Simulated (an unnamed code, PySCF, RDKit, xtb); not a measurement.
# Isomers of C2H8BClO, a sample narrowed down, part 2 of 2

Which of a sample of isomers of C2H8BClO is the most stable in the gas at 298.15 K, and what are its properties? The sample is small against all isomers, and the most stable one of this formula need not be in it. One structure proposed beforehand is put among the starts (marked given), to see whether the search confirms or beats it.

xtb, the unnamed code and PySCF; isolated molecules. The steps go on from the part before.

## 11. c294a at MP2/def2-TZVPP

input.yaml

```yaml
crystal:
  periodic: [false, false, false]
  atoms:
    - {symbol: C, position_ang: [-1.506966, -0.167574, -0.104503]}
    - {symbol: C, position_ang: [1.107994, -0.870229, -0.562507]}
    - {symbol: B, position_ang: [0.026959, 0.235720, -0.196934]}
    - {symbol: Cl, position_ang: [0.309185, 1.863945, -1.083547]}
    - {symbol: O, position_ang: [0.431429, 0.697796, 1.394737]}
    - {symbol: H, position_ang: [-2.160067, 0.648136, 0.249142]}
    - {symbol: H, position_ang: [-1.867894, -0.438939, -1.109497]}
    - {symbol: H, position_ang: [-1.664508, -1.044547, 0.544771]}
    - {symbol: H, position_ang: [1.017507, -1.763971, 0.076765]}
    - {symbol: H, position_ang: [2.149226, -0.508913, -0.509802]}
    - {symbol: H, position_ang: [0.947938, -1.198435, -1.601980]}
    - {symbol: H, position_ang: [1.341242, 1.030708, 1.341835]}
    - {symbol: H, position_ang: [-0.111547, 1.481402, 1.576419]}
basis:
  gaussian: {orbitals: def2-TZVPP}
correlation: {method: mp2, frozen_orbitals: {Cl: 5, C: 1, H: 0, B: 1, O: 1}}
```

Launch:

```bash
dft run input.yaml --threads 2 --pin off --max-ram 5220MiB --events-out events.jsonl --progress --plain --runs-dir runs
```

What it wrote, cut to the lines that bear on the results:

```text
Warning: RAYON_NUM_THREADS=2 ignored (pool sized by the plan → 2); use --threads N
Functional definition: HF
  name "HF"
[...]
1627 factors; integrals over basis functions are off by at most 1.2e-3 eV
[...]
mean field -17404.00803245 eV, -639.5854983321 hartree, gradient 1.9e-6 eV, S^2 0.000000; 0 other end points of the search recorded, 0 dependent functions left out
9 core orbitals not correlated: weight in the atoms' cores, before any rotation towards them, 1.000 or more for the frozen orbitals, at most 0.000 for the correlated occupied ones
reference -17404.00803245 eV, -639.5854983321 hartree; 16, 16 occupied and 253, 253 virtual orbitals, 1627 factors
second order -25.09528310 eV of doubles, -0.00000000 eV of singles
Total energy: -17429.10331555 eV, -640.5077329760 hartree
```

It took 7.5 s on 2 threads of Arm Neoverse V1, shared host; peak memory 0.74 GiB.

## 12. c312c at CCSD(T)/def2-SVP

input.yaml

```yaml
basis:
  gaussian: {orbitals: def2-SVP}
crystal:
  periodic: [false, false, false]
  atoms:
    - {symbol: C, position_ang: [-0.835790, -1.437421, -1.774094]}
    - {symbol: C, position_ang: [-0.855676, -0.838518, -0.370492]}
    - {symbol: B, position_ang: [-1.392790, 0.656675, -0.261076]}
    - {symbol: Cl, position_ang: [-0.534453, 1.871374, -1.386577]}
    - {symbol: O, position_ang: [-2.916675, 0.621636, -0.934975]}
    - {symbol: H, position_ang: [-1.849776, -1.544112, -2.212610]}
    - {symbol: H, position_ang: [-0.250143, -0.811306, -2.464999]}
    - {symbol: H, position_ang: [-0.410550, -2.452704, -1.795204]}
    - {symbol: H, position_ang: [-1.437651, -1.483558, 0.312691]}
    - {symbol: H, position_ang: [0.168771, -0.836528, 0.039407]}
    - {symbol: H, position_ang: [-1.581834, 1.124386, 0.839825]}
    - {symbol: H, position_ang: [-3.034105, 1.507562, -1.316917]}
    - {symbol: H, position_ang: [-2.855346, 0.016585, -1.693962]}
correlation: {method: ccsd_t, frozen_orbitals: {Cl: 5, C: 1, H: 0, B: 1, O: 1}}
```

Launch:

```bash
dft run input.yaml --threads 2 --pin off --max-ram 5220MiB --events-out events.jsonl --progress --plain --runs-dir runs
```

What it wrote, cut to the lines that bear on the results:

```text
Warning: RAYON_NUM_THREADS=2 ignored (pool sized by the plan → 2); use --threads N
Functional definition: HF
  name "HF"
[...]
1142 factors; integrals over basis functions are off by at most 1.2e-3 eV
[...]
mean field -17393.65848330 eV, -639.2051594160 hartree, gradient 2.7e-6 eV, S^2 0.000000; 0 other end points of the search recorded, 0 dependent functions left out
9 core orbitals not correlated: weight in the atoms' cores, before any rotation towards them, 1.000 or more for the frozen orbitals, at most 0.000 for the correlated occupied ones
reference -17393.65848330 eV, -639.2051594160 hartree; 16, 16 occupied and 89, 89 virtual orbitals, 1142 factors
second order -19.69630213 eV of doubles, -0.00000000 eV of singles
cycle   1  -20.73899074 eV  change    -1.0e0 eV  update   8.5e-2
[...]
cycle   8  -21.29400592 eV  change    2.0e-6 eV  update   2.3e-5
perturbative correction -0.53884648 eV, -0.0198022431 hartree
Total energy: -17415.49133570 eV, -640.0075019430 hartree
```

It took 13 s on 2 threads of Arm Neoverse V1, shared host; peak memory 0.6 GiB.

## 13. Free energies and the winner

Energies in kcal/mol from c294a; G adds the thermal terms to the CCSD(T)/def2-SVP + MP2/def2-TZVPP - MP2/def2-SVP energy. The columns left of the relaxed level are at the tight-binding geometries.

| label | SMILES | spin | GFN2-xTB | HF/STO-3G | r2SCAN-D4/def2-SVP | PBE0-D4/def2-SVP | HF/def2-SVP | MP2/def2-SVP | CCSD(T)/def2-SVP + MP2/def2-TZVPP - MP2/def2-SVP | G | share at equilibrium | T1 |
| --- | --- | --- | --- | --- | --- | --- | --- | --- | --- | --- | --- | --- |
| c294a | C[B-](C)([OH2+])Cl | singlet | 0.0 | 0.0 | 0.0 | 0.0 | 0.0 | 0.0 | 0.0 | 0.0 | 100.0 % | 0.009 |
| c312a | CC[B@H-]([OH2+])Cl | singlet | -2.5 | 8.4 | 13.2 | 11.9 | 11.1 | 11.7 | 11.8 | 12.5 | < 0.1 % | 0.008 |
| c312c | CC[B@H-]([OH2+])Cl | singlet | -3.0 | 9.1 | 12.6 | 11.1 | 12.0 | 11.4 | 11.5 | 12.6 | < 0.1 % | 0.009 |
| c181a | C[OH+][B@H-](C)Cl | singlet | -0.8 | 4.7 | 19.0 | 18.5 | 15.3 | 19.4 | 18.3 | 19.2 | < 0.1 % | 0.009 |

Lowest found: c294a, `C[B-](C)([OH2+])Cl`, a singlet. Bond lengths: C1–B3 1.589 Å, C2–B3 1.589 Å, B3–Cl4 1.875 Å, B3–O5 1.706 Å, C1–H6 1.103 Å, C1–H7 1.102 Å, C1–H8 1.102 Å, C2–H9 1.103 Å, C2–H10 1.103 Å, C2–H11 1.102 Å, O5–H12 0.970 Å, O5–H13 0.970 Å. Some angles: C1–B3–C2 119.6°, C1–B3–Cl4 113.2°, C1–B3–O5 104.1°, C2–B3–Cl4 113.1°, C2–B3–O5 104.0°, Cl4–B3–O5 99.8°, B3–C1–H6 113.7°, B3–C1–H7 109.0°, B3–C1–H8 112.0°, B3–C2–H9 112.0°.

```xyz
13

C    -1.5070   -0.1676   -0.1045
C     1.1080   -0.8702   -0.5625
B     0.0270    0.2357   -0.1969
Cl    0.3092    1.8639   -1.0835
O     0.4314    0.6978    1.3947
H    -2.1601    0.6481    0.2491
H    -1.8679   -0.4389   -1.1095
H    -1.6645   -1.0445    0.5448
H     1.0175   -1.7640    0.0768
H     2.1492   -0.5089   -0.5098
H     0.9479   -1.1984   -1.6020
H     1.3412    1.0307    1.3418
H    -0.1115    1.4814    1.5764
```

## 14. Density, orbitals and dipole (PBE0/def2-SVPD)

input.yaml

```yaml
basis:
  gaussian: {orbitals: def2-SVPD}
crystal:
  periodic: [false, false, false]
  atoms:
    - {symbol: C, position_ang: [-1.506966, -0.167574, -0.104503]}
    - {symbol: C, position_ang: [1.107994, -0.870229, -0.562507]}
    - {symbol: B, position_ang: [0.026959, 0.235720, -0.196934]}
    - {symbol: Cl, position_ang: [0.309185, 1.863945, -1.083547]}
    - {symbol: O, position_ang: [0.431429, 0.697796, 1.394737]}
    - {symbol: H, position_ang: [-2.160067, 0.648136, 0.249142]}
    - {symbol: H, position_ang: [-1.867894, -0.438939, -1.109497]}
    - {symbol: H, position_ang: [-1.664508, -1.044547, 0.544771]}
    - {symbol: H, position_ang: [1.017507, -1.763971, 0.076765]}
    - {symbol: H, position_ang: [2.149226, -0.508913, -0.509802]}
    - {symbol: H, position_ang: [0.947938, -1.198435, -1.601980]}
    - {symbol: H, position_ang: [1.341242, 1.030708, 1.341835]}
    - {symbol: H, position_ang: [-0.111547, 1.481402, 1.576419]}
hamiltonian: {xc: pbe0}
output: {forces: true, orbitals: {seedname: orbitals}}
```

Launch:

```bash
dft run input.yaml --threads 2 --pin off --max-ram 5220MiB --events-out events.jsonl --progress --plain --runs-dir runs
```

What it wrote, cut to the lines that bear on the results:

```text
Warning: RAYON_NUM_THREADS=2 ignored (pool sized by the plan → 2); use --threads N
Functional definition: PBE0
  name "PBE0"
[...]
1480 factors; their error is unknown
[...]
mean field -17435.58343434 eV, -640.7458729489 hartree, gradient 2.2e-5 eV, S^2 0.000000; 0 other end points of the search recorded, 0 dependent functions left out
[...]
reference -17435.58347621 eV, -640.7458744879 hartree; 25, 25 occupied and 149, 149 virtual orbitals, 1480 factors
[...]
Atom 8 at     1.017507    -1.763971     0.076765 Å, force    -0.010009     0.045472    -0.012516 eV/Å
Atom 9 at     2.149226    -0.508913    -0.509802 Å, force    -0.031275    -0.011345     0.004461 eV/Å
Atom 10 at     0.947938    -1.198435    -1.601980 Å, force     0.015315     0.012014     0.037479 eV/Å
Atom 11 at     1.341242     1.030708     1.341835 Å, force    -0.049209    -0.068835     0.047190 eV/Å
Atom 12 at    -0.111547     1.481402     1.576419 Å, force     0.011792    -0.089182     0.039156 eV/Å
Dipole moment:     0.152653     0.032937     0.732144 e Å
```

It took 6 s on 2 threads of Arm Neoverse V1, shared host; peak memory 0.45 GiB.

## 15. Electronic excitations (TD-CAM-B3LYP/def2-SVPD)

An in-house driver calls PySCF's response routines at TD-CAM-B3LYP/def2-SVPD; it has no typed input.

What it wrote:

```text
coarse grid: 10928 points
cycle   1  E = -640.8702590228  dE =  3.157e-01  |g| = 5.515e-01  |ddm| = 4.377e+00
cycle   2  E = -640.8941864785  dE = -2.393e-02  |g| = 5.058e-01  |ddm| = 1.499e+00
cycle   3  E = -640.9444639157  dE = -5.028e-02  |g| = 7.470e-02  |ddm| = 6.146e-01
cycle   4  E = -640.9454549323  dE = -9.910e-04  |g| = 2.597e-02  |ddm| = 1.374e-01
cycle   5  E = -640.9456061643  dE = -1.512e-04  |g| = 3.832e-03  |ddm| = 3.507e-02
cycle   6  E = -640.9456101819  dE = -4.018e-06  |g| = 1.311e-03  |ddm| = 8.343e-03
final grid: 99560 points
cycle   7  E = -641.0300949008  dE = -3.689e-05  |g| = 4.628e-03  |ddm| = 6.600e-02
cycle   8  E = -641.0300961469  dE = -1.246e-06  |g| = 4.123e-03  |ddm| = 1.377e-02
cycle   9  E = -641.0301004223  dE = -4.275e-06  |g| = 2.339e-04  |ddm| = 5.814e-03
cycle  10  E = -641.0301004374  dE = -1.504e-08  |g| = 1.318e-04  |ddm| = 7.332e-04
cycle  11  E = -641.0301004425  dE = -5.153e-09  |g| = 1.634e-05  |ddm| = 3.264e-04
cycle  12  E = -641.0301004426  dE = -1.141e-10  |g| = 5.199e-06  |ddm| = 5.022e-05
converged SCF energy = -641.0301004426

Static polarisability (au): isotropic 63.073, principal 59.709 62.641 66.869

Singlet excitations
state   eV       nm        f      main configurations
  1   6.3819    194.3   0.02637   H->L 0.97
  2   6.9348    178.8   0.06375   H-1->L 0.95
  3   7.6959    161.1   0.01813   H-2->L 0.91
  4   7.8816    157.3   0.00059   H-3->L 0.90
  5   8.0826    153.4   0.05830   H->L+2 0.69, H->L+3 0.15
  6   8.1406    152.3   0.03000   H->L+1 0.82
  7   8.4634    146.5   0.00073   H->L+3 0.33, H-1->L+1 0.22, H->L+4 0.18
  8   8.5304    145.3   0.01097   H-1->L+1 0.66, H->L+3 0.15

Triplet excitations (Tamm-Dancoff, eV): 6.3080 6.6922 7.5946
```

The roots found:

| excited state | energy (eV) | strength |
| --- | --- | --- |
| 1 | 6.382 | 0.0264 |
| 2 | 6.935 | 0.0638 |
| 3 | 7.696 | 0.0181 |
| 4 | 7.882 | 0.0006 |
| 5 | 8.083 | 0.0583 |
| 6 | 8.141 | 0.0300 |
| 7 | 8.463 | 0.0007 |
| 8 | 8.530 | 0.0110 |

## 16. NMR shieldings (GIAO PBE0/pcSseg-1)

An in-house driver calls PySCF's response routines at GIAO PBE0/pcSseg-1; it has no typed input.

What it wrote:

```text
coarse grid: 10928 points
cycle   1  E = -640.8346416818  dE =  2.652e-01  |g| = 6.153e-01  |ddm| = 2.908e+00
cycle   2  E = -640.8226436970  dE =  1.200e-02  |g| = 6.899e-01  |ddm| = 1.052e+00
cycle   3  E = -640.9214573549  dE = -9.881e-02  |g| = 8.201e-02  |ddm| = 5.536e-01
cycle   4  E = -640.9227530547  dE = -1.296e-03  |g| = 2.669e-02  |ddm| = 9.950e-02
cycle   5  E = -640.9228802422  dE = -1.272e-04  |g| = 4.365e-03  |ddm| = 2.013e-02
cycle   6  E = -640.9228839341  dE = -3.692e-06  |g| = 2.077e-03  |ddm| = 6.220e-03
final grid: 99560 points
cycle   7  E = -640.9589507774  dE = -3.329e-05  |g| = 1.073e-02  |ddm| = 2.371e-02
cycle   8  E = -640.9589358048  dE =  1.497e-05  |g| = 1.371e-02  |ddm| = 1.837e-02
cycle   9  E = -640.9589767352  dE = -4.093e-05  |g| = 9.099e-04  |ddm| = 1.019e-02
cycle  10  E = -640.9589768683  dE = -1.331e-07  |g| = 2.832e-04  |ddm| = 7.526e-04
cycle  11  E = -640.9589768830  dE = -1.471e-08  |g| = 5.675e-05  |ddm| = 2.432e-04
cycle  12  E = -640.9589768837  dE = -6.575e-10  |g| = 1.837e-05  |ddm| = 9.212e-05
converged SCF energy = -640.9589768837

GIAO shielding tensors (ppm)
atom      isotropic    diamagn.    paramagn.     s11        s22        s33       span
  0 C      174.804     250.631     -75.827    165.910    169.959    188.544     22.633
  1 C      174.703     250.685     -75.981    165.665    169.869    188.577     22.912
  2 B       82.710     184.082    -101.372     61.775     91.215     95.141     33.366
  3 Cl     861.291    1149.499    -288.208    690.818    911.747    981.307    290.489
  4 O      225.460     386.907    -161.448    205.804    211.840    258.734     52.930
  5 H       31.274      30.240       1.034     27.583     29.636     36.602      9.019
  6 H       30.803      29.771       1.032     27.440     28.353     36.615      9.175
  7 H       31.016      30.456       0.561     26.984     28.599     37.466     10.483
  8 H       31.012      30.484       0.529     26.999     28.591     37.447     10.447
  9 H       31.308      30.309       0.999     27.629     29.664     36.632      9.003
 10 H       30.781      29.779       1.002     27.421     28.317     36.604      9.183
 11 H       28.321      29.990      -1.669     22.589     24.988     37.387     14.798
 12 H       28.369      29.956      -1.587     22.718     24.973     37.416     14.699
```

Isotropic shieldings, averaged over atoms that the bond graph makes equivalent (absolute, not shifts):

| atoms | shielding (ppm) |
| --- | --- |
| C1, C2 | 174.8 |
| B3 | 82.7 |
| Cl4 | 861.3 |
| O5 | 225.5 |
| H6, H7, H8, H9, H10, H11 | 31.03 |
| H12, H13 | 28.35 |

## 17. The cation at the same geometry (PBE0/def2-SVPD)

input.yaml

```yaml
crystal:
  periodic: [false, false, false]
  atoms:
    - symbol: C
      position_ang: [-1.506966, -0.167574, -0.104503]
    - symbol: C
      position_ang: [1.107994, -0.870229, -0.562507]
    - symbol: B
      position_ang: [0.026959, 0.235720, -0.196934]
    - symbol: Cl
      position_ang: [0.309185, 1.863945, -1.083547]
    - symbol: O
      position_ang: [0.431429, 0.697796, 1.394737]
    - symbol: H
      position_ang: [-2.160067, 0.648136, 0.249142]
    - symbol: H
      position_ang: [-1.867894, -0.438939, -1.109497]
    - symbol: H
      position_ang: [-1.664508, -1.044547, 0.544771]
    - symbol: H
      position_ang: [1.017507, -1.763971, 0.076765]
    - symbol: H
      position_ang: [2.149226, -0.508913, -0.509802]
    - symbol: H
      position_ang: [0.947938, -1.198435, -1.601980]
    - symbol: H
      position_ang: [1.341242, 1.030708, 1.341835]
    - symbol: H
      position_ang: [-0.111547, 1.481402, 1.576419]
basis:
  gaussian:
    orbitals: def2-SVPD
hamiltonian:
  xc: {name: PBE0}
magnetization:
  spin_polarized: true
  initial_magnetization: 1
total_charge: 1
```

Launch:

```bash
dft run input.yaml --threads 2 --pin off --max-ram 5220MiB --events-out events.jsonl --progress --plain --runs-dir runs
```

What it wrote, cut to the lines that bear on the results:

```text
Warning: RAYON_NUM_THREADS=2 ignored (pool sized by the plan → 2); use --threads N
Functional definition: PBE0
  name "PBE0"
[...]
1480 factors; their error is unknown
[...]
mean field -17425.68793552 eV, -640.3822200749 hartree, gradient 2.8e-5 eV, S^2 0.753785; 4 other end points of the search recorded, 0 dependent functions left out
reference -17425.68797633 eV, -640.3822215747 hartree; 25, 24 occupied and 149, 150 virtual orbitals, 1480 factors
Total energy: -17425.68797633 eV, -640.3822215747 hartree
```

Wall time 13 s (2 threads of Arm Neoverse V1, shared host); peak memory 0.57 GiB.

Difference from the parent: 9.90 eV.

## 18. The anion at the same geometry (PBE0/def2-SVPD)

input.yaml

```yaml
basis:
  gaussian: {orbitals: def2-SVPD}
crystal:
  periodic: [false, false, false]
  atoms:
    - {symbol: C, position_ang: [-1.506966, -0.167574, -0.104503]}
    - {symbol: C, position_ang: [1.107994, -0.870229, -0.562507]}
    - {symbol: B, position_ang: [0.026959, 0.235720, -0.196934]}
    - {symbol: Cl, position_ang: [0.309185, 1.863945, -1.083547]}
    - {symbol: O, position_ang: [0.431429, 0.697796, 1.394737]}
    - {symbol: H, position_ang: [-2.160067, 0.648136, 0.249142]}
    - {symbol: H, position_ang: [-1.867894, -0.438939, -1.109497]}
    - {symbol: H, position_ang: [-1.664508, -1.044547, 0.544771]}
    - {symbol: H, position_ang: [1.017507, -1.763971, 0.076765]}
    - {symbol: H, position_ang: [2.149226, -0.508913, -0.509802]}
    - {symbol: H, position_ang: [0.947938, -1.198435, -1.601980]}
    - {symbol: H, position_ang: [1.341242, 1.030708, 1.341835]}
    - {symbol: H, position_ang: [-0.111547, 1.481402, 1.576419]}
total_charge: -1
magnetization: {spin_polarized: true, initial_magnetization: 1}
hamiltonian: {xc: pbe0}
scf: {lower_state_search: off}
```

Launch:

```bash
dft run input.yaml --threads 2 --pin off --max-ram 5220MiB --events-out events.jsonl --progress --plain --runs-dir runs
```

What it wrote, cut to the lines that bear on the results:

```text
Warning: RAYON_NUM_THREADS=2 ignored (pool sized by the plan → 2); use --threads N
Functional definition: PBE0
  name "PBE0"
[...]
1480 factors; their error is unknown
[...]
mean field -17435.01947598 eV, -640.7251478614 hartree, gradient 5.0e-6 eV, S^2 0.750399; 0 other end points of the search recorded, 0 dependent functions left out
reference -17435.01951952 eV, -640.7251494618 hartree; 26, 25 occupied and 148, 149 virtual orbitals, 1480 factors
Total energy: -17435.01951952 eV, -640.7251494618 hartree
Checks for a lower state left out: stability, starts, cluster_reference, orbital_swaps, neighbouring_geometries, increment
```

Run time: 6.3 s. Hardware: 2 threads of Arm Neoverse V1, shared host; peak memory 0.51 GiB.

Parent less the species with the added electron: -0.56 eV. The extra electron isn't bound at this geometry, so the number measures the basis, not the molecule.

## 19. The triplet at the same geometry (PBE0/def2-SVPD)

Changes to input.yaml since step 18:

```diff
@@ -1,3 +1 @@
-basis:
-  gaussian: {orbitals: def2-SVPD}
 crystal:
@@ -18,5 +16,9 @@
     - {symbol: H, position_ang: [-0.111547, 1.481402, 1.576419]}
-total_charge: -1
-magnetization: {spin_polarized: true, initial_magnetization: 1}
-hamiltonian: {xc: pbe0}
-scf: {lower_state_search: off}
+basis:
+  gaussian:
+    orbitals: def2-SVPD
+magnetization:
+  spin_polarized: true
+  initial_magnetization: 2
+hamiltonian:
+  xc: pbe0
```

Launch:

```bash
dft run input.yaml --threads 2 --pin off --max-ram 5220MiB --events-out events.jsonl --progress --plain --runs-dir runs
```

What it wrote, cut to the lines that bear on the results:

```text
Warning: RAYON_NUM_THREADS=2 ignored (pool sized by the plan → 2); use --threads N
Functional definition: PBE0
  name "PBE0"
[...]
1480 factors; their error is unknown
[...]
mean field -17429.21832211 eV, -640.5119593890 hartree, gradient 1.8e-5 eV, S^2 2.004116; 4 other end points of the search recorded, 0 dependent functions left out
reference -17429.21837037 eV, -640.5119611625 hartree; 26, 24 occupied and 148, 150 virtual orbitals, 1480 factors
Total energy: -17429.21837037 eV, -640.5119611625 hartree
```

It took 16 s on 2 threads of Arm Neoverse V1, shared host; peak memory 0.59 GiB.

It lies 6.37 eV above the singlet.

## 20. What came out

This closing draws on all 2 parts.

| quantity | value |
| --- | --- |
| lowest structure found | C[B-](C)([OH2+])Cl, singlet |
| next finalist | CC[B@H-]([OH2+])Cl, singlet, 12.5 kcal/mol higher in G |
| share at equilibrium, among the finalists | 100.0 % |
| funnel | 44 starts, 36 minima at GFN2-xTB, 13 screening runs, 1 rescued, 4 relaxed, 4 ranked |
| dipole moment (PBE0/def2-SVPD) | 3.60 D |
| HOMO energy (PBE0/def2-SVPD) | -7.77 eV |
| LUMO energy (PBE0/def2-SVPD) | -0.63 eV |
| HOMO–LUMO gap (PBE0/def2-SVPD) | 7.14 eV |
| lowest excitation (TD-CAM-B3LYP/def2-SVPD) | 6.38 eV (f = 0.026) |
| strongest of the states computed, same level | 6.93 eV (f = 0.064) |
| lowest triplet excitation, same level, Tamm-Dancoff | 6.31 eV |
| vertical ionisation energy | 9.90 eV |
| vertical electron affinity | -0.56 eV (unbound: the value depends on the basis) |
| vertical triplet less singlet | +6.37 eV |

What this shows: The lowest structure found is `C[B-](C)([OH2+])Cl`. The margin of 12.5 kcal/mol over the next finalist is beyond the usual error of the last level; it says nothing of structures that weren't ranked. HF/STO-3G, r2SCAN-D4/def2-SVP, PBE0-D4/def2-SVP, HF/def2-SVP and MP2/def2-SVP already put its bonding pattern lowest among the structures in one piece; GFN2-xTB favours the singlet CC[OH+][BH2-]Cl (c285a, not a finalist). 3 minima inside the window were never screened. The structure proposed beforehand is the winner. The search is not exhaustive (a finite list of starts, one conformer a finalist), so a lower isomer can't be ruled out. Only 12 drawn patterns were tried, so whole families of isomers are missing, and the result ranks this sample alone.
